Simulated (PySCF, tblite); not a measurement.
**BrH₉OSi₅: geometry, infrared bands and NMR shifts**

What infrared bands and NMR shifts should BrH₉OSi₅ (`Br[Si@@H]1O[SiH2][SiH2][SiH2][SiH2]1`) show?

Computed with tblite 0.8.0 and PySCF 2.14.0, with density-fitted response routines of our own, on a single molecule in the gas phase. Atoms are numbered from 0 throughout.

### Step 1. The starting structure

16 atoms, charge 0, multiplicity 1; geometry from: force field or distance geometry start.

Bonds of the start (Å): Br0–Si1 2.24, Si1–O2 1.71, O2–Si3 1.71, Si3–Si4 2.26, Si4–Si5 2.24, Si5–Si6 2.25, Si6–Si1 2.25, Si1–H7 1.48, Si3–H8 1.47, Si3–H9 1.48, Si4–H10 1.47, Si4–H11 1.46, Si5–H12 1.47, Si5–H13 1.46, Si6–H14 1.48, Si6–H15 1.45.

### Step 2. Relaxing the molecule with GFN2-xTB

Job settings and geometry (Å):

```
{"job": {"kind": "relax", "xc": "GFN2-xTB", "basis": "xTB"}, "charge": 0, "multiplicity": 1}
Br    -1.442900     3.385600     0.799400
Si    -0.246100     1.991200    -0.480200
O     -1.215200     0.811800    -1.249700
Si    -1.850300    -0.348000    -0.167900
Si    -0.368200    -2.035700     0.038300
Si     1.609800    -1.042500    -0.334200
Si     1.359100     0.943600     0.689700
H      0.466900     2.775900    -1.507900
H     -2.018700     0.303700     1.141000
H     -3.151600    -0.832800    -0.673200
H     -0.326700    -2.548300     1.417400
H     -0.629100    -3.120500    -0.908200
H      1.714000    -0.802800    -1.778400
H      2.735400    -1.808100     0.198400
H      0.762100     0.640600     2.012400
H      2.594000     1.695200     0.791600
```

Started as:

```sh
OMP_NUM_THREADS=1 python probes_run.py task.json out
```

This one command runs all jobs of the session in turn.

Standard output:

```text
step      E/eV     max force
  0    -584.10869    2.287
  1    -584.26563    1.611
  2    -584.41409    1.079
  3    -584.49064    1.198
  4    -584.71295    0.810
  5    -584.79051    0.753
  6    -584.84827    0.664
  7    -584.90193    0.601
  8    -584.95352    0.594
  9    -584.99467    0.459
 10    -585.02950    0.480
 11    -585.05397    0.432
 12    -585.06897    0.314
 13    -585.07652    0.209
 14    -585.08097    0.142
 15    -585.08475    0.174
 16    -585.09000    0.196
 17    -585.09834    0.299
 18    -585.10826    0.297
 19    -585.11597    0.177
 20    -585.11992    0.121
 21    -585.12213    0.125
 22    -585.12505    0.124
 23    -585.12945    0.155
 24    -585.13432    0.195
 25    -585.13855    0.174
 26    -585.14212    0.132
 27    -585.14567    0.132
 28    -585.15084    0.169
 29    -585.15787    0.198
 30    -585.16433    0.154
 31    -585.16828    0.150
 32    -585.17146    0.165
 33    -585.17492    0.142
 34    -585.17861    0.193
 35    -585.18254    0.244
 36    -585.18596    0.206
 37    -585.18847    0.162
 38    -585.19036    0.137
 39    -585.19180    0.087
 40    -585.19320    0.080
 41    -585.19436    0.095
 42    -585.19576    0.106
 43    -585.19703    0.095
 44    -585.19827    0.076
 45    -585.19939    0.078
 46    -585.20042    0.069
 47    -585.20124    0.060
 48    -585.20183    0.058
 49    -585.20240    0.056
 50    -585.20317    0.068
 51    -585.20421    0.098
 52    -585.20530    0.079
 53    -585.20607    0.081
 54    -585.20664    0.049
 55    -585.20702    0.048
 56    -585.20756    0.054
 57    -585.20815    0.058
 58    -585.20923    0.079
 59    -585.21069    0.107
 60    -585.21248    0.129
 61    -585.21402    0.111
 62    -585.21500    0.072
 63    -585.21568    0.065
 64    -585.21653    0.063
 65    -585.21767    0.091
 66    -585.21902    0.134
 67    -585.22015    0.084
 68    -585.22109    0.115
 69    -585.22181    0.073
 70    -585.22246    0.058
 71    -585.22301    0.068
 72    -585.22453    0.130
 73    -585.22683    0.187
 74    -585.23024    0.216
 75    -585.23336    0.179
 76    -585.23559    0.129
 77    -585.23625    0.169
 78    -585.23806    0.093
 79    -585.23955    0.097
 80    -585.24113    0.095
 81    -585.24279    0.098
 82    -585.24457    0.120
 83    -585.24684    0.116
 84    -585.24859    0.083
 85    -585.24946    0.071
 86    -585.24984    0.067
 87    -585.25046    0.050
 88    -585.25094    0.045
 89    -585.25188    0.062
 90    -585.25260    0.083
 91    -585.25345    0.078
 92    -585.25439    0.079
 93    -585.25542    0.076
 94    -585.25631    0.062
 95    -585.25690    0.051
 96    -585.25742    0.050
 97    -585.25779    0.060
 98    -585.25842    0.096
 99    -585.25930    0.095
100    -585.26023    0.102
101    -585.26066    0.062
102    -585.26128    0.051
103    -585.26156    0.040
104    -585.26201    0.035
105    -585.26263    0.049
106    -585.26361    0.072
107    -585.26494    0.105
108    -585.26563    0.121
109    -585.26677    0.121
110    -585.26721    0.099
111    -585.26811    0.079
112    -585.26839    0.040
113    -585.26869    0.044
114    -585.26915    0.055
115    -585.26963    0.047
116    -585.27064    0.061
117    -585.27222    0.076
118    -585.27353    0.088
119    -585.27432    0.066
120    -585.27465    0.053
121    -585.27521    0.052
122    -585.27559    0.054
123    -585.27612    0.054
124    -585.27678    0.063
125    -585.27738    0.064
126    -585.27801    0.052
127    -585.27841    0.050
128    -585.27843    0.060
129    -585.27864    0.054
130    -585.27878    0.024
131    -585.27886    0.018
132    -585.27902    0.023
133    -585.27908    0.023
134    -585.27917    0.027
135    -585.27924    0.027
136    -585.27930    0.022
137    -585.27932    0.010
138    -585.27934    0.008
```

Step by step: (not every step is listed)

```tsv
step	energy from step 0 (eV)	largest force (eV/Å)
0	0.0000	2.2872
1	-0.1569	1.6113
2	-0.3054	1.0790
3	-0.3819	1.1981
4	-0.6043	0.8096
5	-0.6818	0.7535
6	-0.7396	0.6642
7	-0.7932	0.6009
8	-0.8448	0.5944
20	-1.0112	0.1213
32	-1.0628	0.1651
44	-1.0896	0.0762
56	-1.0989	0.0537
68	-1.1124	0.1146
80	-1.1324	0.0949
92	-1.1457	0.0792
104	-1.1533	0.0349
116	-1.1619	0.0608
128	-1.1697	0.0604
133	-1.1704	0.0232
134	-1.1705	0.0267
135	-1.1705	0.0275
136	-1.1706	0.0224
137	-1.1706	0.0105
138	-1.1707	0.0081
```

Distances of close pairs at the start and the end, largest changes first:

```tsv
bond	before (Å)	after (Å)	change (Å)
Si4–Si5	2.244	2.348	+0.104
Si5–Si6	2.249	2.346	+0.097
Si1–O2	1.709	1.621	-0.089
O2–Si3	1.708	1.638	-0.070
Si1–Si6	2.246	2.310	+0.064
Si3–Si4	2.256	2.316	+0.061
Si6–H15	1.449	1.474	+0.024
Si1–H7	1.477	1.457	-0.019
```

The final coordinates are the input of the step that follows.

### Step 3. Harmonic vibrations with GFN2-xTB

Job settings and geometry (Å):

```
{"job": {"kind": "ir", "xc": "GFN2-xTB", "basis": "xTB"}, "charge": 0, "multiplicity": 1}
Br    -0.889622     2.211097     2.248933
Si    -0.310507     2.110086     0.084289
O     -1.337215     1.038161    -0.567131
Si    -2.098688    -0.411778    -0.601348
Si    -0.506299    -1.996823    -0.037539
Si     1.651967    -1.152554     0.342532
Si     1.783821     1.150369    -0.083630
H     -0.796283     3.387571    -0.421274
H     -3.224789    -0.277579     0.324088
H     -2.602354    -0.422022    -1.975823
H     -0.948367    -2.751898     1.146292
H     -0.448292    -3.020042    -1.098290
H      2.674617    -1.844087    -0.464710
H      2.086657    -1.384675     1.730280
H      2.679243     1.913855     0.798849
H      2.278513     1.459263    -1.436930
```

Standard output:

```text
mode    cm-1     km/mol
  1     -18.1      0.10
  2      22.9      1.26
  3      44.1      2.15
  4      86.9      3.61
  5     134.6      3.81
  6     166.9      3.99
  7     195.5      6.75
  8     244.5     21.78
  9     291.7     40.95
 10     308.0      0.92
 11     342.8     26.21
 12     351.3     12.18
 13     372.1     16.37
 14     406.1     12.18
 15     414.4     18.26
 16     468.4     20.77
 17     490.6    102.20
 18     500.2    183.42
 19     517.3      3.11
 20     542.5      3.55
 21     551.4      0.16
 22     568.7     22.38
 23     623.0     29.11
 24     627.3     27.31
 25     634.6    651.63
 26     661.9    249.76
 27     698.8    380.55
 28     745.3    461.92
 29     785.9    119.41
 30     806.8    134.39
 31     818.7    393.35
 32     836.2    110.77
 33    1034.9    448.62
 34    2131.4     42.36
 35    2141.1    361.35
 36    2148.4    120.74
 37    2162.6     57.41
 38    2170.5    501.68
 39    2182.3    377.03
 40    2224.4    545.00
 41    2243.0    177.92
 42    2275.8    320.40
```

Which atoms move in the most intense modes:

```tsv
cm⁻¹	km/mol	atoms
635	651.6	H11 24 %, H10 20 %, H15 17 %, H14 15 %
699	380.6	H7 58 %, H8 10 %
745	461.9	H9 28 %, H8 23 %, H7 17 %, Si3 17 %
819	393.4	H14 30 %, H15 29 %, H11 16 %, H10 15 %
1035	448.6	O2 77 %, Si1 11 %
2170	501.7	H10 38 %, H13 35 %, H15 14 %
2182	377.0	H14 90 %
2224	545.0	H9 47 %, H8 45 %
```

### Step 4. Shielding tensors: PBE0/pcSseg-1

Settings changed since step 3:

```diff
@@ -1,2 +1,2 @@
-{"job": {"kind": "ir", "xc": "GFN2-xTB", "basis": "xTB"}, "charge": 0, "multiplicity": 1}
+{"job": {"kind": "nmr", "xc": "PBE0", "basis": "pcSseg-1"}, "charge": 0, "multiplicity": 1}
 Br    -0.889622     2.211097     2.248933
```

Level: GIAO PBE0/pcSseg-1 NMR shielding, non-relativistic, gas phase.

Standard output:

```text
coarse grid: 66824 points
cycle   1  E = -4100.9363364383  dE = -6.963e-01  |g| = 1.032e+00  |ddm| = 3.872e+00
cycle   2  E = -4100.6729946956  dE =  2.633e-01  |g| = 1.437e+00  |ddm| = 2.157e+00
cycle   3  E = -4101.0413851080  dE = -3.684e-01  |g| = 2.982e-01  |ddm| = 1.822e+00
cycle   4  E = -4101.0571155109  dE = -1.573e-02  |g| = 4.958e-02  |ddm| = 3.255e-01
cycle   5  E = -4101.0576248200  dE = -5.093e-04  |g| = 2.431e-02  |ddm| = 1.043e-01
cycle   6  E = -4101.0578062125  dE = -1.814e-04  |g| = 4.122e-03  |ddm| = 3.835e-02
cycle   7  E = -4101.0578084291  dE = -2.217e-06  |g| = 8.754e-04  |ddm| = 5.043e-03
final grid: 132264 points
cycle   8  E = -4101.0578028458  dE = -7.194e-08  |g| = 9.890e-04  |ddm| = 3.273e-03
cycle   9  E = -4101.0578028224  dE =  2.340e-08  |g| = 1.112e-03  |ddm| = 2.549e-03
cycle  10  E = -4101.0578030265  dE = -2.041e-07  |g| = 1.228e-04  |ddm| = 1.257e-03
cycle  11  E = -4101.0578030293  dE = -2.799e-09  |g| = 2.094e-05  |ddm| = 1.153e-04
cycle  12  E = -4101.0578030294  dE = -9.095e-11  |g| = 4.828e-06  |ddm| = 3.203e-05
converged SCF energy = -4101.0578030294

GIAO shielding tensors (ppm)
atom      isotropic    diamagn.    paramagn.     s11        s22        s33       span
  0 Br    2477.555    3127.250    -649.695   2067.893   2632.590   2732.182    664.289
  1 Si     339.689     877.896    -538.207    312.775    323.830    382.462     69.687
  2 O      285.740     402.803    -117.063    167.656    291.827    397.737    230.081
  3 Si     372.798     879.042    -506.243    311.757    357.012    449.625    137.868
  4 Si     491.706     881.471    -389.766    486.865    488.487    499.765     12.899
  5 Si     478.445     880.672    -402.226    458.901    484.658    491.777     32.876
  6 Si     478.065     881.222    -403.157    470.155    476.757    487.283     17.128
  7 H       25.120      26.964      -1.844     20.829     23.192     31.338     10.509
  8 H       25.861      28.518      -2.657     21.933     24.857     30.792      8.859
  9 H       26.048      28.332      -2.285     21.989     24.583     31.572      9.583
 10 H       28.275      29.574      -1.299     25.166     25.228     34.432      9.266
 11 H       28.381      29.416      -1.034     24.566     25.469     35.109     10.543
 12 H       27.805      29.053      -1.249     23.616     25.180     34.618     11.002
 13 H       27.715      29.372      -1.656     24.420     25.131     33.595      9.175
 14 H       28.374      29.026      -0.652     24.414     26.224     34.483     10.070
 15 H       28.191      29.483      -1.293     24.696     25.284     34.593      9.896
```

It took 2.5 min on 1 thread of Intel Xeon at 2.50GHz, shared host; peak memory 1.1 GiB.

The references, computed at this level on geometries of the same kind, shield at (ppm): ¹H TMS 31.72, ²⁹Si TMS 349.2, ¹⁷O H2O 336.1, ⁷⁹Br HBr 2622. Their shielding less the atom's gives the shift. The references are single molecules in the gas phase, so shifts against H2O, NH3, PH3, H3PO4 or CFCl3 are not on the usual liquid scales and can be off by tens of ppm.

```tsv
atoms	environment	σ (ppm)	δ (ppm)
H7	hydrogen on a silicon bonded to Br, O, Si, in a 6-membered ring	25.12	6.60
H8	hydrogen on a silicon bonded to O, Si, in a 6-membered ring	25.86	5.86
H9	hydrogen on a silicon bonded to O, Si, in a 6-membered ring	26.05	5.67
H13	hydrogen on a silicon bonded to 2 Si, in a 6-membered ring	27.72	4.00
H12	hydrogen on a silicon bonded to 2 Si, in a 6-membered ring	27.80	3.91
H15	hydrogen on a silicon bonded to 2 Si, in a 6-membered ring	28.19	3.53
H10	hydrogen on a silicon bonded to 2 Si, in a 6-membered ring	28.28	3.44
H14	hydrogen on a silicon bonded to 2 Si, in a 6-membered ring	28.37	3.34
H11	hydrogen on a silicon bonded to 2 Si, in a 6-membered ring	28.38	3.34
Br0	bromine bonded to Si	2478	144
Si1	silicon bonded to Br, O, Si, H, in a 6-membered ring	339.7	9.5
Si3	silicon bonded to O, Si, 2 H, in a 6-membered ring	372.8	-23.6
Si6	silicon bonded to 2 Si, 2 H, in a 6-membered ring	478.1	-128.9
Si5	silicon bonded to 2 Si, 2 H, in a 6-membered ring	478.4	-129.3
Si4	silicon bonded to 2 Si, 2 H, in a 6-membered ring	491.7	-142.5
O2	oxygen bonded to 2 Si, in a 6-membered ring	285.7	50.3
```

The run also stored atomic charges by several schemes (e):

```tsv
atoms	Mulliken	IAO	Hirshfeld	ESP fit
Br0	-0.40	-0.30	-0.14	-0.19
Si1	0.81	0.83	0.32	0.27
O2	-0.73	-0.89	-0.31	-0.33
Si3	0.67	0.75	0.32	0.42
Si4	-0.10	0.10	0.15	0.11
Si5	0.04	0.18	0.17	0.05
Si6	-0.03	0.12	0.14	0.13
```

Mayer bond orders: Br0–Si1 0.87, Si1–O2 0.94, O2–Si3 0.87, Si3–Si4 0.86, Si4–Si5 0.85, Si5–Si6 0.85, Si6–Si1 0.89.

Ring of atoms Si1, O2, Si3, Si4, Si5, Si6: NICS(0) -0.8, NICS(1) -0.7, NICS(1)zz 4.2 ppm (means of both faces).

### Step 5. Results

| quantity | value |
| --- | --- |
| strongest single infrared mode (GFN2-xTB) | 635 cm⁻¹, 652 km/mol |
| zero-point energy (GFN2-xTB) | 50.0 kcal/mol |
| ¹H shifts against TMS (PBE0/pcSseg-1) | 6.60, 5.86, 5.67, 4.00, 3.91, 3.53, 3.44, 3.34, 3.34 ppm |
| ⁷⁹Br shifts against HBr (PBE0/pcSseg-1) | 144 ppm |
| ²⁹Si shifts against TMS (PBE0/pcSseg-1) | 9.5, -23.6, -128.9, -129.3, -142.5 ppm |
| ¹⁷O shifts against H2O (PBE0/pcSseg-1) | 50.3 ppm |

**Reading.** Over 138 steps the energy fell by 1.171 eV; of the close pairs, Si4–Si5 changed most, 2.244 to 2.348 Å. The lowest mode is slightly imaginary (18i cm⁻¹), a soft motion within the noise of the Hessian, so the minimum is not strictly shown. The strongest single mode, at 635 cm⁻¹, is spread over several atoms, H11, H10, H15, H14 among them. Unscaled tight-binding wavenumbers are off by several per cent, some by more. Its intensities can rank the bands wrongly. At PBE0/pcSseg-1: The largest span, 664 ppm, is at Br0, where the paramagnetic term is -650 ppm. Spin-orbit coupling is left out, which matters for shieldings and couplings at and beside the heavy atoms.
